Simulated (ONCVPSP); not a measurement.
# Pseudopotential generation for rhenium: ONCV, LDA (Perdew-Wang 92)

Aim: build the potential from the settings below, then test how well it stands in for the atom: other configurations, scattering, ghost states and the plane-wave cutoff that it needs.

Program: ONCVPSP 4.0.1.1 (patched build). Reference atom: LDA (Perdew-Wang 92), scalar-relativistic, spherical and spin-unpolarised. All values are calculated.

## 1. The atom and the settings

The settings as typed:

```
element                 : rhenium (Re, Z = 75)
type                    : optimised norm-conserving Vanderbilt (ONCV)
frozen core             : [Kr] 4d10 4f14 5s2
valence charge          : 13
reference configuration : 5p6 5d5 6s2
partial waves           : 6s: rc 2.70 bohr, ncon 5, nbas 9, qcut 2.5 1/bohr, 2 projectors, debl 2.1 Ha; 5p: rc 1.25 bohr, ncon 4, nbas 9, qcut 5.5 1/bohr, 2 projectors, debl 2.5 Ha; 5d: rc 1.60 bohr, ncon 4, nbas 9, qcut 5.7 1/bohr, 2 projectors, debl 0.7 Ha
local potential         : polynomial inside 1.00 bohr (lpopt 4, dvloc0 0 Ha)
core correction         : Teter function fitted to the true core (icmod 2), fcfact 0.45
```

The outer shells as boxes (Hund's rule for the drawing; the calculation is spin-unpolarised):

```
[Kr] core
4d [↑↓][↑↓][↑↓][↑↓][↑↓]
4f [↑↓][↑↓][↑↓][↑↓][↑↓][↑↓][↑↓]
5s [↑↓]
5p [↑↓][↑↓][↑↓]
5d [↑ ][↑ ][↑ ][↑ ][↑ ]
6s [↑↓]
```

The nodes and maxima of the atom's own shells, from an earlier all-electron run, set the scale for the radii.

All-electron outer shells of the reference configuration (LDA (PZ), scalar-relativistic, ld1.x):

```tsv
shell	level (eV)	outermost node (bohr)	outermost maximum (bohr)
5p	-47.21	0.56	1.06
4f	-42.60	–	0.41
6s	-6.16	1.24	2.54
5d	-5.57	0.62	1.43
6p	-1.44	1.48	3.61
```

## 2. Generating the potential

Re.dat

```
# ATOM AND REFERENCE CONFIGURATION
# atsym  z   nc   nv     iexc    psfile
  Re 75.00   11    3  -001012      upf
#
#   n    l    f
    1    0    2.00
    2    0    2.00
    2    1    6.00
    3    0    2.00
    3    1    6.00
    3    2   10.00
    4    0    2.00
    4    1    6.00
    4    2   10.00
    4    3   14.00
    5    0    2.00
    5    1    6.00
    5    2    5.00
    6    0    2.00
#
# PSEUDOPOTENTIAL AND OPTIMIZATION
# lmax
    2
#
#   l,   rc,      ep,       ncon, nbas, qcut
    0    2.70    0.00    5    9    2.50
    1    1.25    0.00    4    9    5.50
    2    1.60    0.00    4    9    5.70
#
# LOCAL POTENTIAL
# lloc, lpopt,  rc(5),   dvloc0
    4    4    1.00    0.00
#
# VANDERBILT-KLEINMAN-BYLANDER PROJECTORs
# l, nproj, debl
    0    2    2.10
    1    2    2.50
    2    2    0.70
#
# MODEL CORE CHARGE
# icmod, fcfact, rcfact
    2    0.45    0.75
#
# LOG DERIVATIVE ANALYSIS
# epsh1, epsh2, depsh
   -3.00    5.00    0.02
#
# OUTPUT GRID
# rlmax, drl
    6.00    0.01
#
# TEST CONFIGURATIONS
# ncnf
    4
# nvcnf
#   n    l    f
    3
    5    1    6.00
    5    2    5.00
    6    0    1.00
#
    3
    5    1    6.00
    5    2    5.00
    6    0    0.00
#
    3
    5    1    6.00
    5    2    4.00
    6    0    0.00
#
    3
    5    1    5.00
    5    2    5.00
    6    0    2.00
#
```

On the command line:

```console
oncvpsp.x < Re.dat > Re.out
```

The output, Re.out (without the consistency checks and plot data):

```text
ONCVPSP  (Optimized Norm-Conservinng Vanderbilt PSeudopotential)
scalar-relativistic version 4.0.1.1, modified

#   n    l    f        energy (Ha)
    1    0    2.00    -2.6315399E+03
    2    0    2.00    -4.5630291E+02
    2    1    6.00    -3.9834090E+02
    3    0    2.00    -1.0562502E+02
    3    1    6.00    -8.8537637E+01
    3    2   10.00    -6.9139368E+01
    4    0    2.00    -2.2017521E+01
    4    1    6.00    -1.6410783E+01
    4    2   10.00    -9.3774643E+00
    4    3   14.00    -1.5652991E+00
    5    0    2.00    -3.1423673E+00
    5    1    6.00    -1.7349986E+00
    5    2    5.00    -2.0471244E-01
    6    0    2.00    -2.2617256E-01

Reference configufation results
  iterations    27
  all-electron total energy (Ha)   -1.66826024D+04

Begin loop to  construct optimized pseudo wave functions
and semi-local pseudopoentials for all angular momenta

   Wellstate for l =  0  n =  8
     eigenvalue =   1.8738
     asymptotic potential =   2.3738
     half-point radius =  4.5743

Calculating optimized projector #   1

 for l=   0

    Fraction of norm inside rc  0.423048
    Optimizing pswf for qcut=   2.50 a_B^-1,  ecut=   3.14 Ha
    Residual kinetic energy error=  2.25D-03 Ha

    Energy error per electron        Cutoff
         Ha          eV             Ha
         0.01000     0.27211        2.26
         0.00100     0.02721        4.44
         0.00010     0.00272       22.53
         0.00001     0.00027       29.24

Calculating optimized projector #   2

 for l=   0

    Fraction of norm inside rc  0.167006
    Optimizing pswf for qcut=   2.50 a_B^-1,  ecut=   3.14 Ha
    Residual kinetic energy error=  1.45D-01 Ha

    Energy error per electron        Cutoff
         Ha          eV             Ha
         0.01000     0.27211        6.75
         0.00100     0.02721       17.10
         0.00010     0.00272       32.12
         0.00001     0.00027       37.16

   Wellstate for l =  1  n =  6
     eigenvalue =   0.7650
     asymptotic potential =   1.2650
     half-point radius =  2.4610

Calculating optimized projector #   1

 for l=   1

    Fraction of norm inside rc  0.587729
    Optimizing pswf for qcut=   5.48 a_B^-1,  ecut=  15.04 Ha
    Residual kinetic energy error=  1.62D-02 Ha

    Energy error per electron        Cutoff
         Ha          eV             Ha
         0.01000     0.27211       19.95
         0.00100     0.02721      153.04
         0.00010     0.00272      180.23
         0.00001     0.00027      237.80

Calculating optimized projector #   2

 for l=   1

    Fraction of norm inside rc  0.104050
    Optimizing pswf for qcut=   5.48 a_B^-1,  ecut=  15.04 Ha
    Residual kinetic energy error=  7.47D-03 Ha

    Energy error per electron        Cutoff
         Ha          eV             Ha
         0.01000     0.27211       10.02
         0.00100     0.02721       40.60
         0.00010     0.00272      158.49
         0.00001     0.00027      230.48

   Wellstate for l =  2  n =  6
     eigenvalue =   0.4953
     asymptotic potential =   0.9953
     half-point radius =  5.0656

Calculating optimized projector #   1

 for l=   2

    Fraction of norm inside rc  0.416052
    Optimizing pswf for qcut=   5.70 a_B^-1,  ecut=  16.27 Ha
    Residual kinetic energy error=  4.11D-04 Ha

    Energy error per electron        Cutoff
         Ha          eV             Ha
         0.01000     0.27211       11.51
         0.00100     0.02721       15.03
         0.00010     0.00272       24.18
         0.00001     0.00027       78.02

Calculating optimized projector #   2

 for l=   2

    Fraction of norm inside rc  0.117840
    Optimizing pswf for qcut=   5.70 a_B^-1,  ecut=  16.27 Ha
    Residual kinetic energy error=  2.22D-04 Ha

    Energy error per electron        Cutoff
         Ha          eV             Ha
         0.01000     0.27211       10.42
         0.00100     0.02721       14.12
         0.00010     0.00272       17.44
         0.00001     0.00027       31.86

Construct Vanderbilt / Kleinmman-Bylander projectors

B matrix Hermiticity error, ll=   0
   1   2   -1.2236E-04

  Orthonormal projector coefficients  9.5040E+00  1.0780E+00

B matrix Hermiticity error, ll=   1
   1   2    4.9302E-04

  Orthonormal projector coefficients  1.4562E+01  5.6578E+00

B matrix Hermiticity error, ll=   2
   1   2    6.3204E-05

  Orthonormal projector coefficients  6.1853E+00  1.1508E+00

Model core correction analysis
  based on d2Exc/dn_idn_j

d2excae - all-electron derivatives

   -2.292438D-02   -1.416681D-02   -3.103195D-03
   -1.416682D-02   -1.654091D-02   -1.155250D-02
   -3.103108D-03   -1.155108D-02   -2.140155D-02

d2excps - pseudofunction derivatives with no core correction

   -3.766240D-02   -1.955543D-02   -3.864257D-03
   -1.955594D-02   -1.913171D-02   -1.250670D-02
   -3.864231D-03   -1.250531D-02   -2.173069D-02

rms 2nd derivative error    5.628196E-03

amplitude prefactor, scale prefactor
    5.7517    1.3273

d2excps - pseudofunction derivatives with core correction

   -2.481037D-02   -1.510088D-02   -3.518219D-03
   -1.510089D-02   -1.717752D-02   -1.230221D-02
   -3.518145D-03   -1.230081D-02   -2.169537D-02

rms 2nd derivative error    8.982822E-04

Pseudoatom total energy  -55.219360

Diagnostic tests using Vanderbilt-Kleinman-Bylander pseudopotentials
  1 or more projectors used as specified by nproj input data

   l    rcore       rmatch      e in        delta e   norm test  slope test

   0   2.7098741   2.7921518  -0.2261726  -0.0000006   1.0000221   1.0000310
   0   2.7098741   2.7921518   1.8738274   0.0000189   1.0002393   1.0002393

   1   1.2525919   1.2906233  -1.7349986  -0.0000252   1.0001757   1.0002150
   1   1.2525919   1.2906233   0.7650014   0.0000021   1.0005167   1.0005167

   2   1.6007622   1.6493648  -0.2047124   0.0000047   1.0000784   1.0000973
   2   1.6007622   1.6493648   0.4952876   0.0000086   1.0002278   1.0002278

 Testing for bound ghosts
   n   l    E NL Schr. Eq   E Basis Diag.   E Cutoff

       0                       -5.459826     47.29  WARNING - GHOST(-)
   1   0       -0.226173       -0.225131     47.29

   2   1       -1.735024       -1.734302    251.52

   3   2       -0.204708       -0.194421    172.63

 Testing for highly-localized positive-energy ghosts
       l    <radius>/rc     E Basis Diag.   E Cutoff

       0        0.841469        3.004057     47.29  WARNING - GHOST(+)

Test configuration 0

   n   l     f        eae           eps        diff
   1   0  2.0000-2631.53986950
   2   0  2.0000 -456.30290666
   2   1  6.0000 -398.34090287
   3   0  2.0000 -105.62502187
   3   1  6.0000  -88.53763731
   3   2 10.0000  -69.13936843
   4   0  2.0000  -22.01752070
   4   1  6.0000  -16.41078322
   4   2 10.0000   -9.37746428
   4   3 14.0000   -1.56529910
   5   0  2.0000   -3.14236727
   5   1  6.0000   -1.73499862   -1.73502384   -2.52D-05
   5   2  5.0000   -0.20471244   -0.20470779    4.66D-06
   6   0  2.0000   -0.22617256   -0.22617319   -6.34D-07

    Total energies and differences
      AE_ref= -1.66826024D+04  AE_tst= -1.66826024D+04  dif=  0.00D+00
      PS_ref= -5.52193601D+01  PS_tst= -5.52193601D+01  dif= -1.21D-13
      PSP excitation error=  1.21D-13

Test configuration 1

   n   l     f        eae           eps        diff
   1   0  2.0000-2631.82983985
   2   0  2.0000 -456.59081966
   2   1  6.0000 -398.62888539
   3   0  2.0000 -105.91323188
   3   1  6.0000  -88.82584800
   3   2 10.0000  -69.42741595
   4   0  2.0000  -22.30585992
   4   1  6.0000  -16.69910174
   4   2 10.0000   -9.66569605
   4   3 14.0000   -1.85350065
   5   0  2.0000   -3.43071725
   5   1  6.0000   -2.02387899   -2.02116083    2.72D-03
   5   2  5.0000   -0.48535890   -0.48467197    6.87D-04
   6   0  1.0000   -0.47751631   -0.47790967   -3.93D-04

    Total energies and differences
      AE_ref= -1.66826024D+04  AE_tst= -1.66822530D+04  dif=  3.49D-01
      PS_ref= -5.52193601D+01  PS_tst= -5.48696420D+01  dif=  3.50D-01
      PSP excitation error= -3.05D-04

Test configuration 2

   n   l     f        eae           eps        diff
   1   0  2.0000-2632.16025490
   2   0  2.0000 -456.91843432
   2   1  6.0000 -398.95660407
   3   0  2.0000 -106.24090346
   3   1  6.0000  -89.15352223
   3   2 10.0000  -69.75492045
   4   0  2.0000  -22.63359971
   4   1  6.0000  -17.02681181
   4   2 10.0000   -9.99328217
   4   3 14.0000   -2.18090058
   5   0  2.0000   -3.75745184
   5   1  6.0000   -2.35028349   -2.34381974    6.46D-03
   5   2  5.0000   -0.79843369   -0.79667101    1.76D-03

    Total energies and differences
      AE_ref= -1.66826024D+04  AE_tst= -1.66816403D+04  dif=  9.62D-01
      PS_ref= -5.52193601D+01  PS_tst= -5.42561299D+01  dif=  9.63D-01
      PSP excitation error= -1.15D-03

Test configuration 3

   n   l     f        eae           eps        diff
   1   0  2.0000-2632.65346395
   2   0  2.0000 -457.41342268
   2   1  6.0000 -399.45159152
   3   0  2.0000 -106.73304269
   3   1  6.0000  -89.64567313
   3   2 10.0000  -70.24760405
   4   0  2.0000  -23.12502419
   4   1  6.0000  -17.51826933
   4   2 10.0000  -10.48479333
   4   3 14.0000   -2.67128374
   5   0  2.0000   -4.24066860
   5   1  6.0000   -2.82373108   -2.81824018    5.49D-03
   5   2  4.0000   -1.22681598   -1.22467657    2.14D-03

    Total energies and differences
      AE_ref= -1.66826024D+04  AE_tst= -1.66806317D+04  dif=  1.97D+00
      PS_ref= -5.52193601D+01  PS_tst= -5.32493631D+01  dif=  1.97D+00
      PSP excitation error=  6.90D-04

Test configuration 4

   n   l     f        eae           eps        diff
   1   0  2.0000-2632.07253937
   2   0  2.0000 -456.81710340
   2   1  6.0000 -398.85688683
   3   0  2.0000 -106.13115668
   3   1  6.0000  -89.04400333
   3   2 10.0000  -69.64558220
   4   0  2.0000  -22.52354831
   4   1  6.0000  -16.91698873
   4   2 10.0000   -9.88311517
   4   3 14.0000   -2.06633625
   5   0  2.0000   -3.61573176
   5   1  5.0000   -2.18897535   -2.19916299   -1.02D-02
   5   2  5.0000   -0.59291852   -0.59598406   -3.07D-03
   6   0  2.0000   -0.52299282   -0.52000877    2.98D-03

    Total energies and differences
      AE_ref= -1.66826024D+04  AE_tst= -1.66806491D+04  dif=  1.95D+00
      PS_ref= -5.52193601D+01  PS_tst= -5.32590754D+01  dif=  1.96D+00
      PSP excitation error= -6.98D-03
```

Run time: 6.7 s. Hardware: 1 thread of Neoverse-N1, shared host.

Partial waves on a coarse radial grid (AE all-electron, PS pseudo):

```csv
r (bohr),5p AE,5p PS
0.135,0.3690,0.0338
0.270,-0.2803,0.1425
0.405,-0.5284,0.2983
0.540,-0.0825,0.4822
0.675,0.4584,0.6788
0.810,0.8360,0.8389
0.945,1.0214,0.9735
1.080,1.0608,1.0484
1.215,1.0092,1.0090
1.350,0.9099,0.9098
1.485,0.7918,0.7917
1.620,0.6724,0.6723
1.755,0.5610,0.5609
1.890,0.4620,0.4619
2.025,0.3768,0.3768
2.160,0.3050,0.3050
2.295,0.2455,0.2454
2.430,0.1966,0.1966
2.565,0.1569,0.1569
2.700,0.1248,0.1248
2.835,0.0990,0.0990
2.970,0.0784,0.0784
3.105,0.0620,0.0619
3.240,0.0489,0.0489
3.375,0.0385,0.0385
3.510,0.0303,0.0303
```

Densities times 4π (e/bohr³); a dash where the program caps the true core:

```csv
r (bohr),pseudo valence,true core,model core
0.135,0.3844,–,46.76
0.405,3.496,–,36.09
0.675,7.145,–,21.21
0.945,8.26,12.24,9.19
1.215,6.082,2.756,2.755
1.485,3.164,0.6715,0.4968
1.755,1.609,0.1646,0.03547
2.025,0.8831,0.04054,2.463e-05
2.295,0.5268,0.01013,0.0009181
2.565,0.332,0.002586,6.809e-05
2.835,0.2154,0.0006784,3.463e-05
3.105,0.1418,0.0001833,2.387e-05
3.375,0.09381,5.121e-05,1.382e-07
```

## 3. Transferability, from the output's test configurations

The tests as a table, with energies relative to 5p6 5d5 6s2.

| valence configuration | charge | ΔE all-electron (eV) | error AE − PS (meV) |
| --- | --- | --- | --- |
| 5p6 5d5 6s1 | +1 | 9.508 | -8.3 |
| 5p6 5d5 6s0 | +2 | 26.180 | -31 |
| 5p6 5d4 6s0 | +3 | 53.625 | +19 |
| 5p5 5d5 6s2 | +1 | 53.152 | -190 |

## 4. Logarithmic derivatives

Taken from the files of the generation run. The phase is arctan(r·R′/R) of the radial function R, unwrapped, with energies in Ha. A pole is an energy at which the radial function vanishes at the test radius. The pseudo phase is shifted by a multiple of π to meet the all-electron one at the reference energy. Levels narrower than the energy grid can be missing from the poles. The last column is the largest difference on the grid between −0.5 and +0.5 Ha.

| channel | radius (bohr) | reference (Ha) | poles AE | poles PS | window around the reference with phases within 0.05 rad (Ha) | largest difference near zero (rad) |
| --- | --- | --- | --- | --- | --- | --- |
| s | 2.74 | -0.23 | 0.77 | 0.76, 3.09 | below 2.3 | 0.001 |
| p | 1.27 | -1.73 | 2.01 | 2.00 | the whole range | 0.000 |
| d | 1.62 | -0.20 | 1.97 | 1.97 | the whole range | 0.000 |

Phases (rad) along the scan:

```csv
E (Ha),s AE,s PS,d AE,d PS
-2.98,1.386,1.375,1.156,1.156
-2.54,1.354,1.350,1.086,1.086
-2.10,1.317,1.314,0.977,0.977
-1.66,1.257,1.255,0.788,0.788
-1.22,1.139,1.137,0.424,0.424
-0.78,0.788,0.785,-0.216,-0.216
-0.34,-0.609,-0.610,-0.818,-0.818
0.10,-1.321,-1.322,-1.147,-1.147
0.54,-1.513,-1.514,-1.322,-1.322
0.98,-1.618,-1.619,-1.428,-1.428
1.42,-1.717,-1.717,-1.502,-1.502
1.86,-1.881,-1.881,-1.559,-1.559
2.30,-2.504,-2.538,-1.607,-1.607
2.74,-4.112,-4.253,-1.651,-1.652
3.18,-4.466,-5.027,-1.697,-1.698
3.62,-4.579,-7.621,-1.748,-1.750
4.06,-4.637,-7.731,-1.811,-1.816
4.50,-4.676,-7.782,-1.897,-1.908
4.94,-4.708,-7.817,-2.032,-2.059
```

## 5. Convergence and ghost test

From the same output: the cutoffs (Ha) at which the residual kinetic energy of the hardest occupied pseudo-wave falls to 1 and 0.1 mHa per electron are 153 Ha and 180 Ha.

The program's own ghost test: GHOST(-) flagged for s at -148.6 eV; GHOST(+) flagged for s at 81.7 eV.

Cutoff (Ha) at which the first wave of each channel reaches a given error (Ha per electron):

```csv
error,s,p,d
1.0e-02,2.3,19.9,11.5
3.2e-03,2.9,74.0,13.3
1.0e-03,4.4,153.0,15.0
3.2e-04,11.3,169.0,16.9
1.0e-04,22.5,180.2,24.2
3.2e-05,26.6,209.5,42.3
1.0e-05,29.2,237.8,78.0
```

## 6. What came out

| quantity | value |
| --- | --- |
| cutoffs for 1 and 0.1 mHa per electron, occupied waves | 153 Ha and 180 Ha |
| bound ghosts | s at -148.57 eV |
| GHOST(+) flags | s at 82 eV |
| largest test error (AE − PS) | -190 meV, for 5p5 5d5 6s2 |
| largest phase difference near zero energy, channels read | 0.001 rad |
| rms error of d²Exc/dn², without and with the model core | 5.63 and 0.90 mHa |

In words: A bound ghost (s) makes it unfit for use: electrons can fall into a state that the atom doesn't have. By total energies transferability is poor: the largest error is 190 meV on 53.2 eV, for 5p5 5d5 6s2. That test lies far up in energy; among those under 40 eV, nearer to bonding, the largest error is 31 meV. By its cutoff, 153 Ha for the looser tolerance, it is very hard. At the looser tolerance the 5p wave is the slowest; 5d needs 15 Ha. Near zero energy the phases of the channels with partial waves agree within 0.001 rad. The program also flags highly localised states, GHOST(+) (s). Note that the frozen 4f shell (-43 eV) lies hardly deeper, if at all, than the valence 5p shell (-47 eV). These are tests on the free atom; a crystal test is still owed.
